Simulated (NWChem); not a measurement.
# the pair MgH2SO···CH2FN: a chain of runs

We compute the energy (singlet CH4FMgNOS, MP2/6-31G*), then a single-point energy (singlet MgH2SO, MP2/6-31G*), then the energy (singlet CH2FN, MP2/6-31G*), then the energy (singlet MgH2SO, MP2/6-31G*), then the energy (singlet CH2FN, MP2/6-31G*) of CH4FMgNOS and its partners. 

The calculation is run with NWChem 7.3.0.

### 1 The structure to begin with

CH4FMgNOS: 10 atoms, total charge 0, spin state singlet. The two molecules were placed rigidly side by side, at 1 times their contact distance; the pair isn't optimised.

Bond lengths: O1–Mg2 1.757 Å, Mg2–S3 2.284 Å, N6–C7 1.242 Å, C7–F8 1.328 Å, O1–H4 0.947 Å, S3–H5 1.345 Å, N6–H9 1.016 Å, C7–H10 1.092 Å. Angles: O1–Mg2–S3 178.2°, N6–C7–F8 120.0°, Mg2–O1–H4 164.9°, Mg2–S3–H5 92.7°, N6–C7–H10 129.8°, F8–C7–H10 110.2°, C7–N6–H9 110.6°.

### 2 The energy at MP2/6-31G(d) (spherical functions) (run 1)

File ch4fmgnos.nw:

```
start ch4fmgnos
memory 2200 mb
charge 0

geometry units angstroms noautosym nocenter noautoz
  O    -1.226980   -1.274060    0.415180
  Mg   -0.211280    0.046340   -0.142320
  S     1.067420    1.808440   -0.832520
  H    -1.677380   -2.100760    0.518180
  H     2.048220    1.520040    0.041480
  N    -3.374490    1.870390   -2.470140
  C    -3.174670    1.942920   -1.246520
  F    -2.126360    2.614290   -0.782710
  H    -4.210390    1.326630   -2.663310
  H    -3.749010    1.522010   -0.418940
end

basis spherical bse
  O library 6-31G*
  Mg library 6-31G*
  S library 6-31G*
  H library 6-31G*
  N library 6-31G*
  C library 6-31G*
  F library 6-31G*
end

scf
  thresh 1e-08
  maxiter 80
  print low
end

mp2
  freeze core 10
  tight
end

task mp2 energy
```

On the command line:

```sh
$ nwchem ch4fmgnos.nw > ch4fmgnos.out
```

Standard output:

```text
[...]
  functions       =   100
[...]
  wavefunction    = RHF
[...]
         Total SCF energy =   -866.101031980945
      One-electron energy =  -1793.776130865965
      Two-electron energy =    630.312758623611
 Nuclear repulsion energy =    297.362340261409
        Time for solution =     15.0s
[...]
          Total MP2 energy          -866.887439477626
[...]
```

Wall time 19 s (1 thread of Intel Xeon 6975P-C (Granite Rapids), shared host); peak memory 0.36 GiB.

### 3 MgH2SO: a single-point energy at MP2/6-31G(d) (spherical functions) (run 2)

File mymol.nw:

```
START mymol
TITLE "H2MgOS energy"
memory stack 880 mb heap 220 mb global 1100 mb

GEOMETRY noautosym nocenter noautoz
O     -1.226980    -1.274060     0.415180
Mg    -0.211280     0.046340    -0.142320
S      1.067420     1.808440    -0.832520
H     -1.677380    -2.100760     0.518180
H      2.048220     1.520040     0.041480
END

BASIS spherical bse
O library 6-31G*
Mg library 6-31G*
S library 6-31G*
H library 6-31G*
END

SCF
thresh 1e-08
maxiter 80
print low
END

MP2
freeze core 7
tight
END

TASK mp2
```

On the command line:

```sh
$ nwchem mymol.nw > mymol.out
```

Standard output:

```text
[...]
  functions       =    54
[...]
  wavefunction    = RHF
[...]
         Total SCF energy =   -673.210204771197
      One-electron energy =  -1151.686017203625
      Two-electron energy =    370.038710322714
 Nuclear repulsion energy =    108.437102109714
        Time for solution =      4.8s
[...]
          Total MP2 energy          -673.542942839644
[...]
```

Wall time 6.3 s (1 thread of Intel Xeon 6975P-C (Granite Rapids), shared host); peak memory 0.12 GiB.

### 4 CH2FN: the energy at MP2/6-31G(d) (spherical functions) (run 3)

File struct.nw:

```
START struct
memory total 2200 mb
charge 0

GEOMETRY units bohr noautosym nocenter noautoz
 N   -6.37686191   3.53452485  -4.66788809
 C   -5.99925684   3.67158668  -2.35558141
 F   -4.01823804   4.94029211  -1.47910754
 H   -7.95648398   2.50696737  -5.03292648
 H   -7.08460214   2.87618206  -0.79168186
END

BASIS spherical bse
 * library 6-31G*
END

SCF
 singlet
 rhf
 thresh 1e-08
 maxiter 80
 print low
END

MP2
 freeze core 3
 tight
END

TASK mp2 energy
```

On the command line:

```sh
$ nwchem struct.nw > struct.out
```

Standard output:

```text
[...]
  functions       =    46
[...]
  wavefunction    = RHF
[...]
         Total SCF energy =   -192.890773429850
      One-electron energy =   -401.420942530344
      Two-electron energy =    139.972639832971
 Nuclear repulsion energy =     68.557529267524
        Time for solution =      1.3s
[...]
          Total MP2 energy          -193.341171792522
[...]
```

Run time: 2.1 s. Hardware: 1 thread of Intel Xeon 6975P-C (Granite Rapids), shared host; peak memory 0.11 GiB.

### 5 MgH2SO among ghost functions: the energy at MP2/6-31G(d) (spherical functions, with ghost functions) (run 4)

File m1.nw:

```
start m1
memory 2200 mb
charge 0

geometry noautosym nocenter noautoz
  O    -1.226980   -1.274060    0.415180
  Mg   -0.211280    0.046340   -0.142320
  S     1.067420    1.808440   -0.832520
  H    -1.677380   -2.100760    0.518180
  H     2.048220    1.520040    0.041480
  bqN     -3.374490     1.870390    -2.470140
  bqC     -3.174670     1.942920    -1.246520
  bqF     -2.126360     2.614290    -0.782710
  bqH     -4.210390     1.326630    -2.663310
  bqH     -3.749010     1.522010    -0.418940
end

basis spherical bse
  O library 6-31G*
  Mg library 6-31G*
  S library 6-31G*
  H library 6-31G*
  bqN library N 6-31G*
  bqC library C 6-31G*
  bqF library F 6-31G*
  bqH library H 6-31G*
end

scf
  thresh 1e-08
  maxiter 80
  noprint "final vectors analysis"
end

mp2
  freeze core 7
  tight
end

task mp2
```

On the command line:

```sh
$ nwchem m1.nw > m1.out
```

Standard output:

```text
[...]
  functions       =   100
[...]
  wavefunction    = RHF
[...]
         Total SCF energy =   -673.210508523740
      One-electron energy =  -1151.674898103895
      Two-electron energy =    370.027287470442
 Nuclear repulsion energy =    108.437102109714
        Time for solution =     14.8s
[...]
          Total MP2 energy          -673.543593129337
[...]
```

Run time: 18 s. Hardware: 1 thread of Intel Xeon 6975P-C (Granite Rapids), shared host; peak memory 0.27 GiB.

### 6 CH2FN among ghost functions: the energy at MP2/6-31G(d) (spherical functions, with ghost functions) (run 5)

File m1.nw:

```
start m1
title "CH2FN"
memory 2200 mb
geometry noautosym nocenter noautoz
 N    -3.374490    1.870390   -2.470140
 C    -3.174670    1.942920   -1.246520
 F    -2.126360    2.614290   -0.782710
 H    -4.210390    1.326630   -2.663310
 H    -3.749010    1.522010   -0.418940
 bqO     -1.226980    -1.274060     0.415180
 bqMg    -0.211280     0.046340    -0.142320
 bqS      1.067420     1.808440    -0.832520
 bqH     -1.677380    -2.100760     0.518180
 bqH      2.048220     1.520040     0.041480
end
basis spherical bse
 N library 6-31G*
 C library 6-31G*
 F library 6-31G*
 H library 6-31G*
 bqO library O 6-31G*
 bqMg library Mg 6-31G*
 bqS library S 6-31G*
 bqH library H 6-31G*
end
scf
 thresh 1e-08
 maxiter 80
 noprint "final vectors analysis"
end
mp2
 freeze core 3
 tight
end
task mp2 energy
```

On the command line:

```sh
$ nwchem m1.nw > m1.out
```

Standard output:

```text
[...]
  functions       =   100
[...]
  wavefunction    = RHF
[...]
         Total SCF energy =   -192.892977901552
      One-electron energy =   -401.364549607494
      Two-electron energy =    139.914037485022
 Nuclear repulsion energy =     68.557534220920
        Time for solution =     12.4s
[...]
          Total MP2 energy          -193.344761182683
[...]
```

It took 16 s on 1 thread of Intel Xeon 6975P-C (Granite Rapids), shared host; peak memory 0.24 GiB.

### 7 What came out

| quantity | value |
| --- | --- |
| run 1, MP2/6-31G*: total energy | -866.88744 Eh |
| run 1, MP2/6-31G*: correlation energy (10 core orbitals frozen) | -786.4 mEh |
| MgH2SO: total energy | -673.54294 Eh |
| MgH2SO: correlation energy (7 core orbitals frozen) | -332.7 mEh |
| CH2FN: total energy | -193.34117 Eh |
| CH2FN: correlation energy (3 core orbitals frozen) | -450.4 mEh |
| MgH2SO among ghost functions: total energy | -673.54359 Eh |
| MgH2SO among ghost functions: correlation energy (7 core orbitals frozen) | -333.1 mEh |
| CH2FN among ghost functions: total energy | -193.34476 Eh |
| CH2FN among ghost functions: correlation energy (3 core orbitals frozen) | -451.8 mEh |
| interaction energy of the rigid parts MgH2SO and CH2FN (parts in their own basis; closest atoms 3.27 Å apart) | -0.090 eV |
| interaction energy of the rigid parts MgH2SO and CH2FN (parts in the whole basis, counterpoise; closest atoms 3.27 Å apart) | 0.025 eV |

What this shows: The interaction energy of the rigid parts MgH2SO and CH2FN (parts in their own basis; closest atoms 3.27 Å apart) is −0.09 eV (−2.1 kcal/mol). Without counterpoise this holds the superposition error of the basis. The interaction energy of the rigid parts MgH2SO and CH2FN (parts in the whole basis, counterpoise; closest atoms 3.27 Å apart) is 0.02 eV (0.6 kcal/mol): the parts repel at this shape. The basis-set superposition error is 11.1 kJ/mol. It is larger than the uncorrected attraction, which is thus an artefact of the basis.
